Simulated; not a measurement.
# Al3Hg: one candidate structure, part 3 of 3

Where does Al3Hg go from the start given, Cu3Au (L1_2) type (Pm-3m, No. 221)?

DFT PBE, scalar-relativistic, plane waves, PAW. Earlier steps stand in the parts before.

### Step 6. Rattled and relaxed without symmetry (candidate A)

Atoms are moved at random (σ = 0.15 Å a coordinate) and the cell is strained at random by about 1.5 %.

Contents of input.yaml:

```yaml
crystal:
  lattice:
    - [-4.2855689519, -0.0066393141, 0.0062792974]
    - [0.0062792974, 0.0266205175, -4.2573345845]
    - [-0.0132786282, -8.5964326434, 0.0532410351]
  atoms:
    - { symbol: Al, position: [0.9653509937, 0.4492941101, 0.7509891601] }
    - { symbol: Al, position: [0.9996739554, 0.5284417939, 0.2344545527] }
    - { symbol: Al, position: [0.4658311819, 0.4650948443, 0.4721363153] }
    - { symbol: Al, position: [0.5309466119, 0.5357642703, 0.9984497636] }
    - { symbol: Al, position: [0.5118142207, -0.0060039747, 0.7922186948] }
    - { symbol: Al, position: [0.5314411707, 1.0000555881, 0.2621403697] }
    - { symbol: Hg, position: [1.0012086927, 1.0187490997, 0.4888758574] }
    - { symbol: Hg, position: [0.993733173, 1.0086042684, 1.0007352864] }
basis:
  ecutwfc: 420
kpoints:
  mp_grid: { grid: [6, 6, 4] }
hamiltonian:
  xc: pbe
scf:
  occupations: { method: gaussian, width: 0.1 }
output:
  forces: true
  stress: true
  eigenvalues: true
relax:
  adjacent_minimum: "off"
  f_tol: 0.015
  max_steps: 120
  cell: { stress_tol: 0.15 }
```

Started as:

```console
$ dft run input.yaml --threads 1 --pin off --max-ram 2560MiB --backend cpu --events-out ev --progress --plain --runs-dir out
```

Standard output:

```text
Warning: RAYON_NUM_THREADS=1 ignored (pool sized by the plan → 1); use --threads N
Engine: dft, aarch64-unknown-linux-gnu
Pseudopotentials: kind: paw
Pseudopotential: Al, paw, valence charge 3, recommended cutoff 420 eV (normal), Al.paw
Pseudopotential: Hg, paw, valence charge 20, recommended cutoff 420 eV (normal), Hg.paw
Functional definition: PBE
  parameter kappa = 0.804
  parameter beta = 0.06672455060314922
  exchange = pbe_x(kappa = kappa, mu = beta*pi^2/3)
  correlation = pbe_c(beta = beta)
Crystal: 8 atoms, lattice volume = 156.836 Å³
Basis set: ecut = 420 eV, 3055 PW (Γ), exchange–correlation on 60×60×120 points (8 copies of the dense FFT grid, shifted against one another)
Bands: 37, of which v1, the nominal top of the filled ones, is band 29 counted from 1 (28 counted from 0)
Symmetry: 1 space group operations
Space group: P1 (ITA 1), of the structure as read, at distance tolerance 5.4e-5 Å
k-points: 76 of 144 (time reversal used)
Non-local potential: Al, projectors of the file, l = 0: 2, l = 1: 2, l = 2: 1
Non-local potential: Hg, projectors of the file, l = 0: 3, l = 1: 2, l = 2: 2, l = 3: 1
PAW form: soft (Blöchl's): semilocal exchange-correlation on the pseudo side does not see the compensation charge
PAW one-centre angular grid: Al, 110 points (default); XC on 64 Gauss nodes
PAW one-centre angular grid: Hg, 590 points (default); XC on 64 Gauss nodes
Initial density: superposition of atomic densities (neutral atoms: chi_scale 0, normalization atom), corrected by the library's trained network
Initial wavefunctions: pseudopotential atomic-orbital guess
Functional: x = pbe(κ = 0.804, μ = 0.2195149727645171), c = pbe(β = 0.06672455060314922)
SCF iter   1: F=—  HF=-30849.995290 eV  |F-HF|=—  |Δ(HF+E_count)|=         —  Δρ=2.32e-3  dr2=1.34e-2  ethr=1.77e-3  ⟨swp⟩=8.7  Hψ=13424  notcnv=0  defer=2
preconditioner: auto → Kerker (q_TF=auto, 2.311 Å⁻¹)  [metal: Δε(μ)=0.003 eV  Ē_g=8.041 eV  σ=0.100 eV  W_gap=0.01  n_scr=38 (ndim 8)  ℏωp=19.2 eV  f_vac=0.000  D(μ)=3.39/eV (n_scr^D=16)]
SCF iter   2: F=—  HF=-30849.996957 eV  |F-HF|=—  |Δ(HF+E_count)|=   1.67e-3  Δρ=1.11e-3  dr2=4.37e-3  ethr=2.32e-5  ⟨swp⟩=2.3  Hψ=4620  notcnv=0  defer=2
SCF iter   3: F=—  HF=-30849.996608 eV  |F-HF|=—  |Δ(HF+E_count)|=   3.49e-4  Δρ=3.50e-4  dr2=4.14e-4  ethr=7.53e-6  ⟨swp⟩=1.9  Hψ=2886  notcnv=0  defer=2
SCF iter   4: F=—  HF=-30849.996553 eV  |F-HF|=—  |Δ(HF+E_count)|=   5.45e-5  Δρ=8.22e-5  dr2=1.86e-5  ethr=7.14e-7  ⟨swp⟩=2.1  Hψ=3136  notcnv=0  defer=2
SCF iter   5: F=—  HF=-30849.996719 eV  |F-HF|=—  |Δ(HF+E_count)|=   1.66e-4  Δρ=2.07e-5  dr2=1.02e-6  ethr=3.21e-8  ⟨swp⟩=2.0  Hψ=3681  notcnv=0  defer=2
SCF iter   6: F=—  HF=-30849.996719 eV  |F-HF|=—  |Δ(HF+E_count)|=   1.09e-7  Δρ=6.11e-6  dr2=1.04e-7  ethr=1.72e-10  ⟨swp⟩=9.5  Hψ=12793  notcnv=0
SCF iter   7: F=-30849.996719 eV  HF=-30849.996719 eV  |F-HF|=5.73e-9  |Δ(HF+E_count)|=   2.48e-8  Δρ=1.95e-6  dr2=9.62e-9  ethr=1.72e-10  ⟨swp⟩=4.1  Hψ=8605  notcnv=0
SCF 1 converged in 7 iterations: F = -30849.996719 eV  dr2 = 9.62e-9
relax step   1: F+E_penalty+E_count = -30849.99671878 eV  Δ(F+E_penalty+E_count) = +0.000e0 eV  max|allowed force component| = 1.020e0 eV/Å  Δτ_max = 0.0000 Å  P = +0.163 GPa  Ω = 156.836 Å³  (7 SCF iters, dr2 threshold 1.00e-7 eV, accepted)
Crystal: 8 atoms, lattice volume = 150.856 Å³
Basis set: ecut = 420 eV, 2921 PW (Γ), exchange–correlation on 60×60×120 points (8 copies of the dense FFT grid, shifted against one another)
Initial density: handed on by an earlier stage of this run
Initial wavefunctions: those handed on with the density
iter 1 solved again at ethr=2.31e-4 eV; its pass at ethr=3.10e-3 eV (dr2=1.34e-1 eV) is discarded
SCF iter   1: F=—  HF=-30850.539872 eV  |F-HF|=—  |Δ(HF+E_count)|=         —  Δρ=6.16e-3  dr2=1.36e-1  ethr=2.31e-4  ⟨swp⟩=1.1  Hψ=15921  notcnv=0
preconditioner: auto → Kerker (q_TF=auto, 2.326 Å⁻¹)  [metal: Δε(μ)=0.010 eV  Ē_g=8.111 eV  σ=0.100 eV  W_gap=0.06  n_scr=38 (ndim 8)  ℏωp=19.6 eV  f_vac=0.000  D(μ)=3.70/eV (n_scr^D=24)]
SCF iter   2: F=—  HF=-30850.521783 eV  |F-HF|=—  |Δ(HF+E_count)|=   1.81e-2  Δρ=3.65e-3  dr2=5.15e-2  ethr=2.31e-4  ⟨swp⟩=1.0  Hψ=2812  notcnv=0
SCF iter   3: F=—  HF=-30850.512306 eV  |F-HF|=—  |Δ(HF+E_count)|=   9.48e-3  Δρ=5.07e-4  dr2=9.43e-4  ethr=8.88e-5  ⟨swp⟩=2.4  Hψ=3696  notcnv=0
SCF iter   4: F=—  HF=-30850.512236 eV  |F-HF|=—  |Δ(HF+E_count)|=   6.96e-5  Δρ=1.60e-4  dr2=5.92e-5  ethr=1.63e-6  ⟨swp⟩=2.4  Hψ=4339  notcnv=0
SCF iter   5: F=—  HF=-30850.512204 eV  |F-HF|=—  |Δ(HF+E_count)|=   3.25e-5  Δρ=4.48e-5  dr2=2.98e-6  ethr=1.02e-7  ⟨swp⟩=2.1  Hψ=4280  notcnv=0
SCF iter   6: F=-30850.512203 eV  HF=-30850.512203 eV  |F-HF|=7.02e-8  |Δ(HF+E_count)|=   3.36e-7  Δρ=8.31e-6  dr2=1.56e-7  ethr=1.38e-9  ⟨swp⟩=7.4  Hψ=12169  notcnv=0
SCF 2 converged in 6 iterations: F = -30850.512203 eV  dr2 = 1.56e-7
relax step   2: F+E_penalty+E_count = -30850.51220339 eV  Δ(F+E_penalty+E_count) = -5.155e-1 eV  max|allowed force component| = 4.609e-1 eV/Å  Δτ_max = 0.1947 Å  P = +0.257 GPa  Ω = 150.856 Å³  energy of the carried Pulay correction = +1.875e-3 eV  (6 SCF iters, dr2 threshold 8.00e-7 eV, accepted)
Crystal: 8 atoms, lattice volume = 150.646 Å³
Basis set: ecut = 420 eV, 2943 PW (Γ), exchange–correlation on 60×60×120 points (8 copies of the dense FFT grid, shifted against one another)
iter 1 solved again at ethr=3.67e-5 eV; its pass at ethr=3.10e-3 eV (dr2=2.13e-2 eV) is discarded
SCF iter   1: F=—  HF=-30850.602654 eV  |F-HF|=—  |Δ(HF+E_count)|=         —  Δρ=2.43e-3  dr2=2.12e-2  ethr=3.67e-5  ⟨swp⟩=1.2  Hψ=15604  notcnv=0
preconditioner: auto → Kerker (q_TF=auto, 2.327 Å⁻¹)  [metal: Δε(μ)=0.023 eV  Ē_g=8.172 eV  σ=0.100 eV  W_gap=0.13  n_scr=38 (ndim 8)  ℏωp=19.6 eV  f_vac=0.000  D(μ)=3.91/eV (n_scr^D=28)]
SCF iter   2: F=—  HF=-30850.599912 eV  |F-HF|=—  |Δ(HF+E_count)|=   2.74e-3  Δρ=1.51e-3  dr2=8.30e-3  ethr=3.66e-5  ⟨swp⟩=1.0  Hψ=2812  notcnv=0
SCF iter   3: F=—  HF=-30850.598252 eV  |F-HF|=—  |Δ(HF+E_count)|=   1.66e-3  Δρ=2.05e-4  dr2=7.98e-5  ethr=1.43e-5  ⟨swp⟩=2.9  Hψ=4413  notcnv=0
SCF iter   4: F=—  HF=-30850.598173 eV  |F-HF|=—  |Δ(HF+E_count)|=   7.93e-5  Δρ=4.67e-5  dr2=4.55e-6  ethr=1.38e-7  ⟨swp⟩=2.0  Hψ=4292  notcnv=0
SCF iter   5: F=-30850.598172 eV  HF=-30850.598172 eV  |F-HF|=1.47e-7  |Δ(HF+E_count)|=   5.75e-7  Δρ=1.54e-5  dr2=4.38e-7  ethr=1.38e-9  ⟨swp⟩=7.6  Hψ=12453  notcnv=0
SCF 3 converged in 5 iterations: F = -30850.598172 eV  dr2 = 4.38e-7
relax step   3: F+E_penalty+E_count = -30850.59817185 eV  Δ(F+E_penalty+E_count) = -8.597e-2 eV  max|allowed force component| = 3.216e-1 eV/Å  Δτ_max = 0.0628 Å  P = -0.200 GPa  Ω = 150.646 Å³  energy of the carried Pulay correction = +1.942e-3 eV  (5 SCF iters, dr2 threshold 8.00e-7 eV, accepted)
Crystal: 8 atoms, lattice volume = 146.474 Å³
Basis set: ecut = 420 eV, 2865 PW (Γ), exchange–correlation on 60×60×120 points (8 copies of the dense FFT grid, shifted against one another)
iter 1 solved again at ethr=1.66e-4 eV; its pass at ethr=3.10e-3 eV (dr2=9.64e-2 eV) is discarded
SCF iter   1: F=—  HF=-30850.603835 eV  |F-HF|=—  |Δ(HF+E_count)|=         —  Δρ=5.08e-3  dr2=9.66e-2  ethr=1.66e-4  ⟨swp⟩=1.1  Hψ=17327  notcnv=0
preconditioner: auto → Kerker (q_TF=auto, 2.338 Å⁻¹)  [metal: Δε(μ)=0.012 eV  Ē_g=8.256 eV  σ=0.100 eV  W_gap=0.07  n_scr=36 (ndim 8)  ℏωp=19.9 eV  f_vac=0.000  D(μ)=3.86/eV (n_scr^D=30)]
Step cancelled. What follows is not a result of the run: it is the report of the last solve that finished, which converged after 5 SCF iterations.
Free energy (F): -30850.598172 eV
Harris-Foulkes:  -30850.598172 eV  (|F-HF|=1.47e-7)
Internal energy: -30850.578713 eV  (E = F + TS)
E sigma→0 (E₀):  -30850.588442 eV
Entropy (-TS):   -0.019459 eV (-2.432 meV/atom)
Fermi energy:    10.101722 eV
--- Per-component energies (eV) ---
  E_band       = -891.751584
  E_kinetic    = 1336.882979
  E_local      = -7312.886341  (includes V_loc(G=0)·N_el)
  E_nonlocal   = 202.500217
  E_hartree    = 3239.329542
  E_xc         = -678.356357
  E_vxc        = -697.432419  (∫ρ·V_xc dr)
  E_paw        = -22688.924231  (= ΣΔE_a)
  E_vpaw       = -899.484083  (= ΣTr[D̂ρ^β])
  E_aug_tail   = 0.001740  (compensation charges beyond the density's cutoff)
  E_ewald      = -4949.126262
  E_smearing   = -0.019459  (= −TS)
  E_closure    = -0.000000  (closes the sum)
  Σ components = -30850.598172   (vs F -30850.598172, Δ=0.00e0)
--- Forces (eV/Å), atoms counted from 1 ---
  atom   1  Al    -0.05245477    -0.04831910    -0.20610286
  atom   2  Al     0.01434948    -0.10902060     0.10013522
  atom   3  Al    -0.08036841    -0.17195958    -0.10597946
  atom   4  Al     0.06500081    -0.02866003     0.12596567
  atom   5  Al     0.06898745     0.32157758     0.06080613
  atom   6  Al     0.06127654     0.11329272    -0.04713175
  atom   7  Hg    -0.00571540    -0.05273322     0.12033182
  atom   8  Hg    -0.07107862    -0.02417185    -0.04801096
  max |Σ_I F_I| component: 1.38e-5 eV/Å
--- Stress (GPa, compression-positive) ---
       -0.083192       0.082812      -0.111630
        0.082813      -0.896865       0.084188
       -0.111630       0.084188       0.227478
  P = ⅓ Tr σ = -0.2509 GPa (-2.509 kbar)
--- Band table (eV; the first three rows and the last of 76) ---
  k-point 0: bands = ["-105.5947", "-105.5370", "-54.0361", "-54.0151", "-54.0058", "-53.9808", "-53.9548", "-53.9496", "-0.5092", "1.3362", "1.9946", "2.0655", "2.0904", "2.2179", "2.2476", "2.2670", "2.4936", "2.4980", "2.5027", "2.5621", "3.0161", "7.4463", "7.4929", "8.0832", "8.3182", "9.4158", "9.7886", "9.9112", "10.0902", "10.1343", "10.2577", "10.3319", "10.5303", "10.6891", "12.0984", "14.3922", "14.7756"]
  k-point 1: bands = ["-105.5947", "-105.5370", "-54.0361", "-54.0151", "-54.0058", "-53.9808", "-53.9548", "-53.9496", "-0.3639", "0.7505", "2.0757", "2.1161", "2.1757", "2.2336", "2.2777", "2.2969", "2.4631", "2.4697", "2.4990", "2.5603", "3.6229", "6.6862", "7.6270", "7.6839", "8.6376", "8.9443", "9.0146", "9.5453", "9.6613", "9.9439", "11.2870", "11.3696", "11.5994", "11.8564", "12.4547", "14.1663", "14.2916"]
  k-point 2: bands = ["-105.5947", "-105.5370", "-54.0361", "-54.0151", "-54.0058", "-53.9808", "-53.9548", "-53.9496", "0.0071", "0.1357", "2.0933", "2.1569", "2.1879", "2.2208", "2.3210", "2.3467", "2.4106", "2.4171", "2.5004", "2.5585", "4.9886", "5.0348", "8.0751", "8.1290", "8.2142", "8.2764", "8.9776", "9.1032", "9.6640", "9.7409", "12.6605", "12.7602", "12.7825", "12.8532", "13.2374", "13.2665", "13.3780"]
  k-point 75: bands = ["-105.5947", "-105.5370", "-54.0361", "-54.0153", "-54.0060", "-53.9809", "-53.9550", "-53.9498", "1.7513", "1.8275", "1.9954", "2.0254", "2.0698", "2.0995", "2.3846", "2.4492", "2.6420", "2.7114", "4.1360", "4.2274", "4.5928", "4.7089", "4.7487", "4.8545", "5.1818", "5.3461", "8.7609", "8.8442", "9.1468", "9.2513", "9.4190", "9.4929", "9.5574", "9.6736", "16.7261", "16.8361", "16.9381"]
End of that report.
Error: SIGTERM received: cancelled by the caller after 1 completed SCF iterations
```

It took 2.6 min on 1 thread of Arm Neoverse V1, shared host.

Time ran out before the run ended; nothing from it is used below.

### Step 7. Ranking

The summary covers parts 1 to 3.

Formation energies count from the elements, computed with the same settings in runs not shown here.

Rows marked E are candidates relaxed earlier by the same steps.

```
candidate                               start  space group at the end  atoms  volume (Å³/atom)  energy above the lowest (meV/atom)  gap on the mesh (eV)  formation energy (eV/atom)
        A  Cu3Au (L1_2) type (Pm-3m, No. 221)                   Pm-3m      4             18.62                                 0.0                  0.00                      +0.163
       E1          ReO3 type (Pm-3m, No. 221)                   Pm-3m      4             35.77                               837.0                  0.00                      +1.000
```

What this shows: The lowest is A, in Pm-3m; E1 follows 837 meV/atom higher. Other structures, not tried here, may lie lower. The lowest formation energy here, +0.16 eV/atom, is positive, so the elements lie lower than the structures tried; another structure of the compound can lie lower. Spin-orbit coupling is left out for Hg.
